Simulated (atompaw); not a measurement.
**Cl: generating and testing a PAW (atompaw) potential**

Task: generate the file, and judge it by its logarithmic derivatives, its ghosts and its cutoff.

Program: atompaw 4.2.0.5. Reference atom: PBE, scalar-relativistic, spherical and spin-unpolarised. All values are calculated.

## Step 1: The atom and the settings

The settings as typed:

```
element                 : chlorine (Cl, Z = 17)
type                    : PAW
frozen core             : [Ne]
valence charge          : 7
reference configuration : 3s2 3p3 (charge +2)
partial waves           : 3s (bound): rc 2.02 bohr; 3s channel at -2.1 Ry: rc 2.02 bohr; 3p (bound): rc 2.02 bohr; 3p channel at 3 Ry: rc 2.02 bohr; 3d channel at 0.05 Ry: rc 1.62 bohr; 3d channel at 2.6 Ry: rc 1.62 bohr
local potential         : bessel scheme, radius 1.70 bohr
core correction         : smooth core density matched at 1.04 bohr
augmentation charge     : besselshape compensation charge, radius 1.62 bohr; PAW radius 2.02 bohr; waves and projectors: custom rrkj gramschmidtortho
```

The outer shells as boxes (Hund's rule for the drawing; the calculation is spin-unpolarised):

```
[Ne] core
3s [↑↓]
3p [↑ ][↑ ][↑ ]
```

## Step 2: Generating the potential

The input, Cl.input:

```
Cl 17
GGA-PBE scalarrelativistic loggrid 1500 logderivrange -5 5 251
3 3 0 0 0 0
3 1 3
0 0 0
c
c
v
c
v
2
2.02 1.62 1.70 1.04
y
-2.1
n
y
3
n
y
0.05
y
2.6
n
custom rrkj gramschmidtortho besselshape
bessel
2.02
2.02
2.02
2.02
1.62
1.62
PWSCFOUT
UPFDX 0.0125d0 UPFXMIN -7.d0 UPFZMESH 17.d0
END
```

Started as:

```sh
atompaw < Cl.input > Cl.log
```

The output, the file Cl (summary file):

```text
 Completed calculations for Cl (AE)

 Exchange-correlation type: GGA, Perdew-Burke-Ernzerhof

 Radial integration grid is logarithmic 
 r0 =   4.7245608E-04 h =   8.0317534E-03   n =      1500 rmax =   8.0000000E+01

 Scalar relativistic calculation

 AEatom converged in  21 iterations
   nz     =  17.00
   delta  =       1.142138071617E-17

 All Electron Orbital energies:         
  n  l      occupancy      energy
  1  0      2.0000000E+00 -2.0432577E+02
  2  0      2.0000000E+00 -2.0622653E+01
  3  0      2.0000000E+00 -3.3013264E+00
  2  1      6.0000000E+00 -1.6140702E+01
  3  1      3.0000000E+00 -2.3287904E+00

 Total energy
   Total                    :     -919.97652563170732

 ---
 Completed calculations for Cl (SC)

 Exchange-correlation type: GGA, Perdew-Burke-Ernzerhof

 Radial integration grid is logarithmic 
 r0 =   4.7245608E-04 h =   8.0317534E-03   n =      1500 rmax =   8.0000000E+01

 Scalar relativistic calculation

 SCatom converged in   1 iterations
   nz     =  17.00
   delta  =       1.699391081061E-18

 Valence Electron Orbital energies:         
  n  l      occupancy      energy
   3  0      2.0000000E+00 -3.3013264E+00
   3  1      3.0000000E+00 -2.3287904E+00

 Total energy
   Total                    :     -919.97652563183135
   Valence                  :      -76.33580283142889

 PAW parameters: 
       lmax =            2
         rc =    2.0203195068345416     
        irc =         1042
   rc_shape =    1.6263556215889077     
    rc_vloc =    1.7066730390553939     
    rc_core =    1.0454358693634920     
   Vloc: truncated form - Vps(r)=A.sin(qr)/r for r<rc
   Projector type: RRKJ pseudization + Gram-Schmidt ortho.
   Bessel compensation charge shape zeroed at   1.6264E+00

 Number of basis functions     6
 No.   n  nodes  l      Energy         Cp coeff         Occ
  1    3    2    0   -0.3301326E+01  0.1000000E+01  0.2000000E+01
  2  999    3    0   -0.2100000E+01  0.3306147E-01  0.0000000E+00
  3    3    1    1   -0.2328790E+01  0.1000000E+01  0.3000000E+01
  4  999    2    1    0.3000000E+01  0.1632443E+02  0.0000000E+00
  5  999    0    2    0.5000000E-01  0.1000000E+01  0.0000000E+00
  6  999    1    2    0.2600000E+01  0.9190332E-01  0.0000000E+00

 Eigenvalues of overlap operator (in the basis of projectors):
    1        1.80189664E-03
    2        2.82031939E-01
    3        4.34393904E-01
    4        1.25267269E+00
    5        2.17972441E+00
    6        8.73104327E+01

 Orbital leakage outside PAW augmentation regions
   orb  is_core?  %out_of_sphere
   1 0    T          -0.00
   2 0    T           0.00
   3 0    F          13.72
   2 1    T           0.00
   3 1    F          22.64

 Summary of PAW energies
   Total valence energy     :    -76.33582516760252
   Smooth energy            :     35.82943901987367
   One center               :   -112.16526418747620
   Smooth kinetic           :     10.72749315144028
   Vloc energy              :     10.07758693956459
   Smooth exch-corr         :     -7.32003431411525
   One-center xc            :    -47.24617475893000
```

It took 0.65 s on 1 thread of Intel Xeon 6975P-C, shared host.

Partial waves on a coarse radial grid (AE all-electron, PS pseudo):

| r (bohr) | 3p AE | 3p PS | 3s AE | 3s PS |
| --- | --- | --- | --- | --- |
| 0.078 | -0.1616 | 0.0083 | 0.1855 | 0.1315 |
| 0.155 | -0.3426 | 0.0323 | -0.1567 | 0.2590 |
| 0.233 | -0.4114 | 0.0718 | -0.4033 | 0.3838 |
| 0.311 | -0.3733 | 0.1247 | -0.4637 | 0.5020 |
| 0.388 | -0.2664 | 0.1881 | -0.3837 | 0.6103 |
| 0.466 | -0.1209 | 0.2608 | -0.2206 | 0.7100 |
| 0.544 | 0.0379 | 0.3394 | -0.0221 | 0.7981 |
| 0.622 | 0.1941 | 0.4205 | 0.1801 | 0.8737 |
| 0.699 | 0.3366 | 0.5003 | 0.3646 | 0.9353 |
| 0.777 | 0.4639 | 0.5777 | 0.5265 | 0.9841 |
| 0.855 | 0.5720 | 0.6492 | 0.6593 | 1.0191 |
| 0.932 | 0.6600 | 0.7117 | 0.7618 | 1.0407 |
| 1.010 | 0.7304 | 0.7651 | 0.8379 | 1.0498 |
| 1.088 | 0.7831 | 0.8074 | 0.8887 | 1.0470 |
| 1.165 | 0.8190 | 0.8377 | 0.9169 | 1.0338 |
| 1.243 | 0.8410 | 0.8566 | 0.9264 | 1.0110 |
| 1.321 | 0.8504 | 0.8641 | 0.9203 | 0.9802 |
| 1.398 | 0.8492 | 0.8614 | 0.9019 | 0.9434 |
| 1.476 | 0.8391 | 0.8495 | 0.8735 | 0.9012 |
| 1.554 | 0.8217 | 0.8300 | 0.8378 | 0.8553 |
| 1.632 | 0.7985 | 0.8045 | 0.7970 | 0.8072 |
| 1.709 | 0.7712 | 0.7749 | 0.7533 | 0.7587 |
| 1.787 | 0.7402 | 0.7421 | 0.7071 | 0.7095 |
| 1.865 | 0.7070 | 0.7076 | 0.6602 | 0.6609 |
| 1.942 | 0.6726 | 0.6727 | 0.6141 | 0.6142 |
| 2.020 | 0.6371 | 0.6371 | 0.5682 | 0.5682 |

## Step 3: Scattering by logarithmic derivatives

Taken from the files of the generation run. The phase is arctan(r·u′/u) with u = r·R, unwrapped, with energies in Ry. A pole is an energy at which the radial function vanishes at the test radius. The pseudo phase is shifted by a multiple of π to meet the all-electron one at the reference energy. Levels narrower than the energy grid can be missing from the poles. The last column is the largest difference on the grid between −1 and +1 Ry.

| channel | radius (bohr) | reference (Ry) | poles AE | poles PS | window around the reference with phases within 0.05 rad (Ry) | largest difference near zero (rad) |
| --- | --- | --- | --- | --- | --- | --- |
| s | 2.02 | -3.30 | -2.21 | -2.21, 4.66 | below 0.9 | 0.062 |
| p | 2.02 | -2.33 | -0.95 | -0.94 | the whole range | 0.001 |
| d | 2.02 | 0.05 | 0.67 | 0.67 | the whole range | 0.000 |

Phases (rad) along the scan:

| E (Ry) | s AE | s PS | p AE | p PS |
| --- | --- | --- | --- | --- |
| -5.00 | 1.104 | 1.101 | 1.227 | 1.229 |
| -4.52 | 0.929 | 0.926 | 1.174 | 1.176 |
| -4.04 | 0.428 | 0.426 | 1.087 | 1.089 |
| -3.56 | -0.736 | -0.736 | 0.919 | 0.922 |
| -3.08 | -1.295 | -1.295 | 0.495 | 0.498 |
| -2.60 | -1.488 | -1.488 | -0.510 | -0.510 |
| -2.12 | -1.585 | -1.585 | -1.174 | -1.173 |
| -1.64 | -1.649 | -1.649 | -1.416 | -1.416 |
| -1.16 | -1.698 | -1.699 | -1.534 | -1.534 |
| -0.68 | -1.744 | -1.746 | -1.609 | -1.608 |
| -0.20 | -1.790 | -1.796 | -1.665 | -1.664 |
| 0.28 | -1.842 | -1.857 | -1.714 | -1.712 |
| 0.76 | -1.907 | -1.946 | -1.762 | -1.761 |
| 1.24 | -1.998 | -2.101 | -1.816 | -1.815 |
| 1.72 | -2.136 | -2.460 | -1.883 | -1.882 |
| 2.20 | -2.377 | -3.373 | -1.975 | -1.974 |
| 2.68 | -2.825 | -4.151 | -2.119 | -2.119 |
| 3.16 | -3.465 | -4.441 | -2.379 | -2.379 |
| 3.64 | -3.952 | -4.574 | -2.880 | -2.877 |
| 4.12 | -4.215 | -4.652 | -3.567 | -3.558 |
| 4.60 | -4.362 | -4.707 | -4.030 | -4.020 |

## Step 4: Plane-wave convergence, by spherical Bessel functions

A separate test, outside the generator: the pseudo-atom's Hamiltonian at the reference potential is diagonalised in spherical Bessel functions j_l(qr) that vanish at 20 bohr, with q² up to the cutoff.

All-electron valence levels (Ry): 3s -3.3013, 3p -2.3288. The lowest levels of each channel (Ry) by cutoff; the last column sums, over occupied levels, occupation times the distance from the level at 400 Ry. A positive value at high cutoff is not a bound level.

| cutoff (Ry) | s #1 | p #1 | d #1 | f #1 | Σ f·Δε (mRy) |
| --- | --- | --- | --- | --- | --- |
| 8 | -3.2881 | -2.1464 | -0.8414 | -0.2794 | 573.8 |
| 10 | -3.2977 | -2.2487 | -0.8876 | -0.2796 | 247.8 |
| 15 | -3.3012 | -2.3245 | -0.9622 | -0.2798 | 13.3 |
| 18 | -3.3013 | -2.3279 | -0.9972 | -0.2798 | 2.9 |
| 21 | -3.3013 | -2.3286 | -1.0111 | -0.2798 | 0.9 |
| 25 | -3.3013 | -2.3286 | -1.0194 | -0.2798 | 0.8 |
| 30 | -3.3013 | -2.3287 | -1.0248 | -0.2798 | 0.4 |
| 400 | -3.3014 | -2.3288 | -1.0266 | -0.2798 | 0.0 |

The sum stays within 10 mRy from 18 Ry and within 1 mRy from 21 Ry. The sum leaves out empty levels, which can need more. Ghost test: no level below the all-electron spectrum of its channel (s, p, d, f tested).

## Step 5: Results

| quantity | value |
| --- | --- |
| cutoffs for 10 and 1 mRy, occupied levels | 18 Ry and 21 Ry |
| bound ghosts | none found |
| largest phase difference near zero energy, channels read | 0.062 rad |
| lowest eigenvalue of the overlap (Bessel basis) | 0.404 (s) |
| share of valence orbitals outside the PAW sphere | 3s 14 %, 3p 23 % |
| UPF file | written |

**Reading.** The potential is soft on the atom at that tolerance: the looser tolerance needs 18 Ry. The slowest occupied level is 3p: taken alone it needs 18 Ry to come within 1 mRy, against 12 Ry for 3s. No bound ghost shows below the valence levels. Near zero energy the largest phase difference among the channels read is 0.06 rad, in the s channel. All of this concerns the isolated atom, not yet a solid.
